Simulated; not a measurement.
# Pd3F2: a trial structure relaxed, part 3 of 3

Where does Pd3F2 go from the start given, Ga3Ni2 type (P-3m1, No. 164)?

DFT PBE, scalar-relativistic, plane waves, PAW. Earlier steps stand in the parts before.

## Step 4: Full relaxation

Input file input.yaml:

```yaml
crystal:
  lattice:
    - [4.6147708966, 0.0, 0.0]
    - [-2.3073854483, 3.9965088291, 0.0]
    - [0.0, 0.0, 4.1136880076]
  atoms:
    - { symbol: Pd, position: [0.0, 0.0, 0.0] }
    - { symbol: Pd, position: [0.3333333333, 0.6666666667, 0.5] }
    - { symbol: Pd, position: [0.6666666667, 0.3333333333, 0.5] }
    - { symbol: F, position: [0.3333333333, 0.6666666667, 0.0] }
    - { symbol: F, position: [0.6666666667, 0.3333333333, 0.0] }
basis:
  ecutwfc: 420
kpoints:
  mp_grid: { grid: [12, 12, 10] }
hamiltonian:
  xc: pbe
scf:
  occupations: { method: gaussian, width: 0.1 }
output:
  forces: true
  stress: true
  eigenvalues: true
relax:
  adjacent_minimum: "off"
  f_tol: 0.01
  max_steps: 80
  cell: { stress_tol: 0.05 }
```

The run is started by

```console
> dft run input.yaml --threads 1 --pin off --max-ram 2560MiB --backend cpu --events-out ev --progress --plain --runs-dir out
```

What it wrote:

```text
Warning: RAYON_NUM_THREADS=1 ignored (pool sized by the plan → 1); use --threads N
Engine: dft, aarch64-unknown-linux-gnu
Pseudopotentials: kind: paw
Pseudopotential: Pd, paw, valence charge 18, recommended cutoff 420 eV (normal), Pd.paw
Pseudopotential: F, paw, valence charge 7, recommended cutoff 420 eV (normal), F.paw
Functional definition: PBE
  parameter kappa = 0.804
  parameter beta = 0.06672455060314922
  exchange = pbe_x(kappa = kappa, mu = beta*pi^2/3)
  correlation = pbe_c(beta = beta)
Crystal: 5 atoms, lattice volume = 75.869 Å³
Basis set: ecut = 420 eV, 1507 PW (Γ), exchange–correlation on 64×64×60 points (8 copies of the dense FFT grid, shifted against one another)
Bands: 41, of which v1, the nominal top of the filled ones, is band 34 counted from 1 (33 counted from 0)
Symmetry: 24 space group operations
Space group: P6/mmm (ITA 191), of the structure as read, at distance tolerance 4.2e-5 Å
k-points: 114 of 1440
Non-local potential: Pd, projectors of the file, l = 0: 2, l = 1: 2, l = 2: 2, l = 3: 1
Non-local potential: F, projectors of the file, l = 0: 2, l = 1: 2, l = 2: 1
PAW form: soft (Blöchl's): semilocal exchange-correlation on the pseudo side does not see the compensation charge
PAW one-centre angular grid: Pd, 590 points (default); XC on 64 Gauss nodes
PAW one-centre angular grid: F, 110 points (default); XC on 64 Gauss nodes
Initial density: superposition of atomic densities (neutral atoms: chi_scale 0, normalization atom), corrected by the library's trained network
Initial wavefunctions: pseudopotential atomic-orbital guess
Functional: x = pbe(κ = 0.804, μ = 0.2195149727645171), c = pbe(β = 0.06672455060314922)
SCF iter   1: F=—  HF=-22530.555134 eV  |F-HF|=—  |Δ(HF+E_count)|=         —  Δρ=3.04e-2  dr2=1.25e0  ethr=1.77e-3  ⟨swp⟩=5.7  Hψ=18026  notcnv=0  defer=17
preconditioner: auto → Kerker (q_TF=auto, 2.679 Å⁻¹)  [metal: Δε(μ)=0.005 eV  Ē_g=9.679 eV  σ=0.100 eV  W_gap=0.03  n_scr=20 (ndim 8)  ℏωp=28.3 eV  f_vac=0.006  D(μ)=4.79/eV (n_scr^D=46)]
SCF iter   2: F=—  HF=-22530.487766 eV  |F-HF|=—  |Δ(HF+E_count)|=   6.74e-2  Δρ=6.53e-3  dr2=6.14e-2  ethr=1.77e-3  ⟨swp⟩=1.0  Hψ=5586  notcnv=0  defer=27
SCF iter   3: F=—  HF=-22530.482420 eV  |F-HF|=—  |Δ(HF+E_count)|=   5.35e-3  Δρ=3.08e-3  dr2=1.58e-2  ethr=9.02e-5  ⟨swp⟩=1.0  Hψ=4498  notcnv=0  defer=63
SCF iter   4: F=—  HF=-22530.480001 eV  |F-HF|=—  |Δ(HF+E_count)|=   2.42e-3  Δρ=1.14e-3  dr2=1.42e-3  ethr=2.33e-5  ⟨swp⟩=1.0  Hψ=4499  notcnv=0  defer=63
SCF iter   5: F=—  HF=-22530.479908 eV  |F-HF|=—  |Δ(HF+E_count)|=   9.33e-5  Δρ=1.47e-3  dr2=1.28e-3  ethr=2.08e-6  ⟨swp⟩=2.0  Hψ=6931  notcnv=0  defer=63
SCF iter   6: F=—  HF=-22530.479807 eV  |F-HF|=—  |Δ(HF+E_count)|=   1.01e-4  Δρ=1.96e-4  dr2=5.49e-5  ethr=1.89e-6  ⟨swp⟩=1.0  Hψ=4498  notcnv=0  defer=63
SCF iter   7: F=—  HF=-22530.478995 eV  |F-HF|=—  |Δ(HF+E_count)|=   8.12e-4  Δρ=1.40e-4  dr2=2.53e-5  ethr=8.07e-8  ⟨swp⟩=2.0  Hψ=6748  notcnv=0  defer=63
SCF iter   8: F=—  HF=-22530.478994 eV  |F-HF|=—  |Δ(HF+E_count)|=   1.20e-6  Δρ=4.46e-5  dr2=1.18e-6  ethr=3.72e-8  ⟨swp⟩=1.0  Hψ=4498  notcnv=0  defer=63
SCF iter   9: F=—  HF=-22530.478994 eV  |F-HF|=—  |Δ(HF+E_count)|=   1.37e-8  Δρ=1.48e-5  dr2=2.14e-7  ethr=1.73e-9  ⟨swp⟩=2.9  Hψ=7145  notcnv=0  defer=63
SCF iter  10: F=-22530.478994 eV  HF=-22530.478994 eV  |F-HF|=6.82e-9  |Δ(HF+E_count)|=   2.96e-9  Δρ=5.22e-6  dr2=1.47e-8  ethr=1.47e-10  ⟨swp⟩=7.9  Hψ=15225  notcnv=0
SCF 1 converged in 10 iterations: F = -22530.478994 eV  dr2 = 1.47e-8
relax step   1: F+E_penalty+E_count = -22530.47899409 eV  Δ(F+E_penalty+E_count) = +0.000e0 eV  max|allowed force component| = 1.490e-16 eV/Å  Δτ_max = 0.0000 Å  P = +0.270 GPa  Ω = 75.869 Å³  (10 SCF iters, dr2 threshold 1.00e-7 eV, accepted)
Crystal: 5 atoms, lattice volume = 75.979 Å³
Initial density: handed on by an earlier stage of this run
Initial wavefunctions: those handed on with the density
iter 1 solved again at ethr=1.04e-6 eV; its pass at ethr=3.10e-3 eV (dr2=7.10e-4 eV) is discarded
SCF iter   1: F=—  HF=-22530.479980 eV  |F-HF|=—  |Δ(HF+E_count)|=         —  Δρ=8.00e-4  dr2=6.77e-4  ethr=1.04e-6  ⟨swp⟩=2.3  Hψ=18610  notcnv=0
preconditioner: auto → Kerker (q_TF=auto, 2.678 Å⁻¹)  [metal: Δε(μ)=0.001 eV  Ē_g=9.742 eV  σ=0.100 eV  W_gap=0.01  n_scr=20 (ndim 8)  ℏωp=28.3 eV  f_vac=0.000  D(μ)=8.90/eV (n_scr^D=132)]
SCF iter   2: F=—  HF=-22530.479956 eV  |F-HF|=—  |Δ(HF+E_count)|=   2.39e-5  Δρ=2.74e-4  dr2=8.55e-5  ethr=9.95e-7  ⟨swp⟩=1.0  Hψ=4674  notcnv=0
SCF iter   3: F=—  HF=-22530.479124 eV  |F-HF|=—  |Δ(HF+E_count)|=   8.31e-4  Δρ=1.53e-4  dr2=4.28e-5  ethr=1.26e-7  ⟨swp⟩=2.0  Hψ=5179  notcnv=0
SCF iter   4: F=—  HF=-22530.479120 eV  |F-HF|=—  |Δ(HF+E_count)|=   4.34e-6  Δρ=5.04e-5  dr2=3.07e-6  ethr=6.29e-8  ⟨swp⟩=1.0  Hψ=4674  notcnv=0
iter 5 did not close the SCF: its close was put off for the readings that it lacked (scf_convergence_deferred on its scf_iter line)
SCF iter   5: F=-22530.479119 eV  HF=-22530.479119 eV  |F-HF|=1.70e-7  |Δ(HF+E_count)|=   7.34e-7  Δρ=1.93e-5  dr2=3.37e-7  ethr=4.52e-9  ⟨swp⟩=1.3  Hψ=4708  notcnv=0
SCF iter   6: F=-22530.479119 eV  HF=-22530.479119 eV  |F-HF|=1.06e-7  |Δ(HF+E_count)|=   6.06e-8  Δρ=9.95e-6  dr2=1.45e-7  ethr=4.96e-10  ⟨swp⟩=2.0  Hψ=16408  notcnv=0
SCF 2 converged in 6 iterations: F = -22530.479119 eV  dr2 = 1.45e-7
relax step   2: F+E_penalty+E_count = -22530.47911912 eV  Δ(F+E_penalty+E_count) = -1.250e-4 eV  max|allowed force component| = 8.512e-17 eV/Å  Δτ_max = 0.0000 Å  P = +0.083 GPa  Ω = 75.979 Å³  energy of the carried Pulay correction = -2.287e-4 eV  (6 SCF iters, dr2 threshold 5.00e-7 eV, accepted)
Crystal: 5 atoms, lattice volume = 75.966 Å³
iter 1 solved again at ethr=2.42e-6 eV; its pass at ethr=3.10e-3 eV (dr2=1.65e-3 eV) is discarded
SCF iter   1: F=—  HF=-22530.480330 eV  |F-HF|=—  |Δ(HF+E_count)|=         —  Δρ=1.25e-3  dr2=1.49e-3  ethr=2.42e-6  ⟨swp⟩=2.0  Hψ=18695  notcnv=0
preconditioner: auto → Kerker (q_TF=auto, 2.678 Å⁻¹)  [metal: Δε(μ)=0.001 eV  Ē_g=9.734 eV  σ=0.100 eV  W_gap=0.00  n_scr=20 (ndim 8)  ℏωp=28.3 eV  f_vac=0.000  D(μ)=8.95/eV (n_scr^D=132)]
SCF iter   2: F=—  HF=-22530.480273 eV  |F-HF|=—  |Δ(HF+E_count)|=   5.68e-5  Δρ=4.04e-4  dr2=1.28e-4  ethr=2.19e-6  ⟨swp⟩=1.0  Hψ=4674  notcnv=0
SCF iter   3: F=—  HF=-22530.479448 eV  |F-HF|=—  |Δ(HF+E_count)|=   8.25e-4  Δρ=2.08e-4  dr2=6.93e-5  ethr=1.88e-7  ⟨swp⟩=1.8  Hψ=4882  notcnv=0
SCF iter   4: F=—  HF=-22530.479444 eV  |F-HF|=—  |Δ(HF+E_count)|=   3.80e-6  Δρ=5.99e-5  dr2=3.86e-6  ethr=1.02e-7  ⟨swp⟩=1.0  Hψ=4674  notcnv=0
SCF iter   5: F=—  HF=-22530.479443 eV  |F-HF|=—  |Δ(HF+E_count)|=   3.79e-7  Δρ=3.31e-5  dr2=8.54e-7  ethr=5.68e-9  ⟨swp⟩=2.6  Hψ=7391  notcnv=0
SCF iter   6: F=-22530.479443 eV  HF=-22530.479443 eV  |F-HF|=1.07e-8  |Δ(HF+E_count)|=   5.69e-8  Δρ=7.69e-6  dr2=3.03e-8  ethr=6.02e-10  ⟨swp⟩=3.2  Hψ=12863  notcnv=0
SCF 3 converged in 6 iterations: F = -22530.479443 eV  dr2 = 3.03e-8
relax step   3: F+E_penalty+E_count = -22530.47944334 eV  Δ(F+E_penalty+E_count) = -3.242e-4 eV  max|allowed force component| = 2.313e-17 eV/Å  Δτ_max = 0.0000 Å  P = -0.014 GPa  Ω = 75.966 Å³  energy of the carried Pulay correction = -1.334e-4 eV  (6 SCF iters, dr2 threshold 4.09e-7 eV, accepted)
Initial wavefunctions: pseudopotential atomic-orbital guess (no wavefunctions were taken with the density)
iter 1 solved again at ethr=8.11e-8 eV; its pass at ethr=3.10e-3 eV (dr2=5.51e-5 eV) is discarded
SCF iter   1: F=—  HF=-22530.480423 eV  |F-HF|=—  |Δ(HF+E_count)|=         —  Δρ=5.64e-5  dr2=4.40e-7  ethr=8.11e-8  ⟨swp⟩=3.0  Hψ=27957  notcnv=0
preconditioner: auto → Kerker (q_TF=auto, 2.678 Å⁻¹)  [metal: Δε(μ)=0.001 eV  Ē_g=9.730 eV  σ=0.100 eV  W_gap=0.01  n_scr=20 (ndim 8)  ℏωp=28.3 eV  f_vac=0.000  D(μ)=8.84/eV (n_scr^D=132)]
SCF iter   2: F=—  HF=-22530.479620 eV  |F-HF|=—  |Δ(HF+E_count)|=   8.02e-4  Δρ=3.18e-5  dr2=1.72e-7  ethr=6.47e-10  ⟨swp⟩=3.0  Hψ=9268  notcnv=0
SCF iter   3: F=—  HF=-22530.479622 eV  |F-HF|=—  |Δ(HF+E_count)|=   2.01e-6  Δρ=1.95e-5  dr2=3.73e-8  ethr=2.53e-10  ⟨swp⟩=1.0  Hψ=4674  notcnv=0
SCF iter   4: F=—  HF=-22530.479624 eV  |F-HF|=—  |Δ(HF+E_count)|=   1.58e-6  Δρ=3.02e-6  dr2=5.21e-9  ethr=5.49e-11  ⟨swp⟩=2.0  Hψ=5739  notcnv=0
SCF iter   5: F=—  HF=-22530.479624 eV  |F-HF|=—  |Δ(HF+E_count)|=   4.79e-9  Δρ=2.27e-6  dr2=3.32e-9  ethr=7.66e-12  ⟨swp⟩=1.0  Hψ=4674  notcnv=0
SCF iter   6: F=—  HF=-22530.479624 eV  |F-HF|=—  |Δ(HF+E_count)|=   4.11e-9  Δρ=7.98e-7  dr2=6.67e-10  ethr=4.88e-12  ⟨swp⟩=1.0  Hψ=4674  notcnv=0
SCF iter   7: F=-22530.479624 eV  HF=-22530.479624 eV  |F-HF|=7.28e-12  |Δ(HF+E_count)|=  8.73e-11  Δρ=1.43e-7  dr2=1.62e-11  ethr=1.00e-12  ⟨swp⟩=3.0  Hψ=16049  notcnv=0
SCF 4 converged in 7 iterations: F = -22530.479624 eV  dr2 = 1.62e-11
relax step   4: F+E_penalty+E_count = -22530.47962403 eV  Δ(F+E_penalty+E_count) = -1.807e-4 eV  max|allowed force component| = 3.053e-17 eV/Å  Δτ_max = 0.0000 Å  P = -0.011 GPa  Ω = 75.966 Å³  stress off target by 3.20e-2 GPa  SCF on the basis re-selected at this cell (its energy is not comparable with the rows above)  (7 SCF iters)
basis re-selected at this cell: Δ(F+E_penalty+E_count) = -1.807e-4 eV, ΔP = +0.003 GPa vs the last step (what re-selecting the basis moved, of the pressure what is left beyond the Pulay correction that the steps carried, after the strain that the cell walked since its last selection, with what the two solves' SCF thresholds leave and, on support functions, any second-order correction that the steps lacked; it is no measure of the basis error at this ecutwfc). This SCF's stress stands 3.20e-2 GPa from its target on what of the cell is left free (relax.cell.stress_tol is 5.00e-2 GPa) and its largest allowed force component is 3.05e-17 eV/Å (relax.f_tol is 1.00e-2 eV/Å): within both
SCF converged after 7 iterations
Free energy (F): -22530.479624 eV
Harris-Foulkes:  -22530.479624 eV  (|F-HF|=7.28e-12)
Internal energy: -22530.435428 eV  (E = F + TS)
E sigma→0 (E₀):  -22530.457526 eV
Entropy (-TS):   -0.044196 eV (-8.839 meV/atom)
Fermi energy:    11.533954 eV
--- Per-component energies (eV) ---
  E_band       = -800.056624
  E_kinetic    = 1949.355335
  E_local      = -7808.596458  (includes V_loc(G=0)·N_el)
  E_nonlocal   = 808.224205
  E_hartree    = 3102.374971
  E_xc         = -657.823686
  E_vxc        = -828.755051  (∫ρ·V_xc dr)
  E_paw        = -11655.549269  (= ΣΔE_a)
  E_vpaw       = -1125.039361  (= ΣTr[D̂ρ^β])
  E_aug_tail   = 0.004653  (compensation charges beyond the density's cutoff)
  E_ewald      = -8268.425179
  E_smearing   = -0.044196  (= −TS)
  E_closure    = 0.000000  (closes the sum)
  Σ components = -22530.479624   (vs F -22530.479624, Δ=0.00e0)
--- Forces (eV/Å), atoms counted from 1 ---
  atom   1  Pd    -0.00000000    -0.00000000     0.00000000
  atom   2  Pd     0.00000000     0.00000000    -0.00000000
  atom   3  Pd     0.00000000    -0.00000000     0.00000000
  atom   4  F     -0.00000000     0.00000000    -0.00000000
  atom   5  F      0.00000000     0.00000000     0.00000000
  max |Σ_I F_I| component: 1.39e-17 eV/Å
--- Stress (GPa, compression-positive) ---
       -0.031966      -0.000000       0.000000
       -0.000000      -0.031966      -0.000000
        0.000000      -0.000000       0.029653
  P = ⅓ Tr σ = -0.0114 GPa (-0.114 kbar)
--- Band table (eV; the first three rows and the last of 114) ---
  k-point 0: bands = ["-72.2897", "-72.2477", "-70.9108", "-38.2535", "-38.2103", "-38.0142", "-38.0142", "-37.8082", "-37.8082", "-36.7735", "-36.6673", "-36.6673", "-12.3409", "-11.8364", "5.5054", "5.8589", "5.8589", "6.1638", "7.3072", "7.3072", "7.4036", "9.0924", "9.0924", "9.4521", "9.4521", "9.7220", "9.7220", "9.9033", "9.9033", "10.6716", "10.9245", "11.1815", "11.3065", "11.3065", "11.5353", "11.5353", "18.0059", "18.5520", "19.8754", "19.8754", "20.1123"]
  k-point 1: bands = ["-72.2897", "-72.2477", "-70.9108", "-38.2540", "-38.2107", "-38.0142", "-38.0142", "-37.8082", "-37.8082", "-36.7736", "-36.6673", "-36.6673", "-12.3233", "-11.8199", "5.2808", "5.7990", "5.7990", "5.9274", "7.2660", "7.2660", "7.4436", "9.1793", "9.1793", "9.4728", "9.4728", "9.5812", "9.5812", "10.0956", "10.0956", "10.7692", "11.1972", "11.3207", "11.3207", "11.3622", "11.5366", "11.5366", "17.3174", "19.1493", "19.9522", "19.9522", "20.0201"]
  k-point 2: bands = ["-72.2897", "-72.2477", "-70.9108", "-38.2554", "-38.2120", "-38.0141", "-38.0141", "-37.8081", "-37.8081", "-36.7739", "-36.6674", "-36.6674", "-12.2768", "-11.7762", "4.7668", "5.3979", "5.6555", "5.6555", "7.1638", "7.1638", "7.5519", "9.3230", "9.3230", "9.4226", "9.4226", "9.6012", "9.6012", "10.3894", "10.3894", "10.8890", "11.3508", "11.3508", "11.5402", "11.5402", "11.8198", "11.8945", "16.4271", "19.7770", "19.7770", "19.8254", "20.1808"]
  k-point 113: bands = ["-72.2687", "-72.2687", "-70.9107", "-38.2370", "-38.2370", "-38.0358", "-37.9114", "-37.9114", "-37.7861", "-36.7745", "-36.6676", "-36.6676", "-11.9056", "-11.9056", "4.0205", "4.0205", "4.9492", "6.1564", "6.1564", "7.3732", "8.1649", "8.8630", "8.8630", "9.9238", "10.1468", "10.1468", "10.5604", "10.5604", "11.0289", "11.0289", "11.2151", "11.3459", "11.5987", "12.1981", "12.1981", "13.2156", "15.8856", "16.6001", "16.6001", "19.3737", "19.3737"]
--- Relaxed structure (3 steps of the walk, 3 accepted, 1 SCFs on fresh bases) ---
  F+E_penalty+E_count = -22530.47962403 eV   max|allowed force component| = 3.053e-17 eV/Å   (the final SCF, on the basis selected at the relaxed cell)
  cell:  # Å, volume = 75.9662 Å³
    - [4.610673990744593, 2.7992516518106944e-34, 0.0]
    - [-2.3053369953722966, 3.9929608045529954, 1.6109703305133996e-19]
    - [0.0, 1.6582046012204588e-19, 4.126301529142926]
  atoms:
    - { symbol: Pd, position: [-2.7822687735251026e-36, 1.2037947828702665e-50, 0.0] }
    - { symbol: Pd, position: [0.33333333333333337, 0.6666666666666667, 0.49999999999999994] }
    - { symbol: Pd, position: [0.6666666666666666, 0.33333333333333337, 0.49999999999999994] }
    - { symbol: F, position: [0.33333333333333337, 0.6666666666666667, 3.3101920919155616e-35] }
    - { symbol: F, position: [0.6666666666666666, 0.33333333333333337, -3.009265538105056e-35] }
```

Wall time 63 s (1 thread of Arm Neoverse V2, shared host); peak memory 0.5 GiB.

Step by step:

```csv
step,energy from step 1 (eV/cell),largest force component (eV/Å),pressure (GPa),volume (Å³)
1,0.0000,0.0000,0.27,75.87
2,-0.0001,0.0000,0.08,75.98
3,-0.0004,0.0000,-0.01,75.97
4,-0.0006,0.0000,-0.01,75.97
```

Step 1 is the start. Step 4 repeats the geometry before it on a plane-wave basis chosen anew for that cell, so its energy need not be comparable with the rows above.

|  | before | after | change |
| --- | --- | --- | --- |
| a (Å) | 4.615 | 4.611 | -0.1 % |
| b (Å) | 4.615 | 4.611 | -0.1 % |
| c (Å) | 4.114 | 4.126 | +0.3 % |
| volume (Å³/atom) | 15.17 | 15.19 | +0.1 % |
| shortest distance (Å) | 2.057 | 2.063 | +0.3 % |
| space group (0.01 Å) | P6/mmm | P6/mmm | same |

The run keeps the 24 symmetry operations of the start, so it could not have lowered the symmetry.

## Step 5: Variant: ecutrho_ratio 9, mp_grid.grid [6, 6, 5], hubbard.sites [{species: Pd, l: d, u_eff: 5.0}], hubbard.double_counting fll

Input file input.yaml:

```yaml
crystal:
  lattice:
    - [4.6106739907, 0.0, 0.0]
    - [-2.3053369954, 3.9929608046, 0.0]
    - [0.0, 0.0, 4.1263015291]
  atoms:
    - { symbol: Pd, position: [0.0, 0.0, 0.0] }
    - { symbol: Pd, position: [0.3333333333, 0.6666666667, 0.5] }
    - { symbol: Pd, position: [0.6666666667, 0.3333333333, 0.5] }
    - { symbol: F, position: [0.3333333333, 0.6666666667, 0.0] }
    - { symbol: F, position: [0.6666666667, 0.3333333333, 0.0] }
basis:
  ecutwfc: 420
  ecutrho_ratio: 9
kpoints:
  mp_grid: { grid: [6, 6, 5] }
hamiltonian:
  xc: pbe
  hubbard: { sites: [{ species: Pd, l: d, u_eff: 5.0 }], double_counting: fll }
scf:
  occupations: { method: gaussian, width: 0.1 }
output:
  forces: true
  eigenvalues: true
  stress: true
```

The run is started by

```console
> dft run input.yaml --threads 1 --pin off --max-ram 2560MiB --backend cpu --events-out ev --progress --plain --runs-dir out
```

What it wrote (excerpt; [...] marks lines left out):

```text
Warning: RAYON_NUM_THREADS=1 ignored (pool sized by the plan → 1); use --threads N
Pd: projections on atomic orbitals take those of the free atom [Ar 3d10] 4s2 4p6 4d10, of charge +0.00 (hamiltonian.pseudopotentials.projection_atoms); the dataset's partial waves leave at most 1.0e-5 of an orbital's norm unspanned inside its sphere
[...]
  atom   2  Pd     0.00000000     0.00000000     0.00000000
  atom   3  Pd     0.00000000    -0.00000000     0.00000000
  atom   4  F      0.00000000     0.00000000     0.00000000
  atom   5  F      0.00000000    -0.00000000     0.00000000
[...]
--- Stress (GPa, compression-positive) ---
        3.972360       0.000000       0.000000
        0.000000       3.972360       0.000000
        0.000000       0.000000      -7.355733
  P = ⅓ Tr σ = 0.1963 GPa (1.963 kbar)
--- Band table (eV; the first three rows and the last of 21) ---
[...]
Occupation matrices written to <dir>
```

It took 6 s on 1 thread of Arm Neoverse V2, shared host; peak memory 0.44 GiB.

```tsv
run	ending	energy change	pressure (GPa)	gap (eV)	force (eV/Å)	cycles	time
step 4	converged	0	0.0	0.00	0.00	-	63 s
variant	converged	+787.5 meV/atom (U changed: no physical gain or loss)	0.2	0.00	0.00	11	6 s
```

Changing the numerical grids, k-point mesh and Hubbard U moves the energy by +787.5 meV/atom. The U term adds an energy of its own, so the shift says nothing about which run is better.

## Step 6: Results

What follows sums up all 3 parts. Changes of volume or cell count from the first structure of part 1.

Formation energies count from the elements, computed with the same settings in runs not shown here.

| quantity | value |
| --- | --- |
| cell | a = 4.611 Å, b = 4.611 Å, c = 4.126 Å, α = 90.00°, β = 90.00°, γ = 120.00° |
| space group | P6/mmm (No. 191) |
| volume | 15.19 Å³/atom |
| gap on the mesh | none (metal) |
| formation energy from the elements | -0.143 eV/atom |

In words: The structure ended in another space group than at the start: P-3m1 to P6/mmm. With -0.14 eV/atom it lies under the elements, which doesn't yet make it stable against other compounds of them.
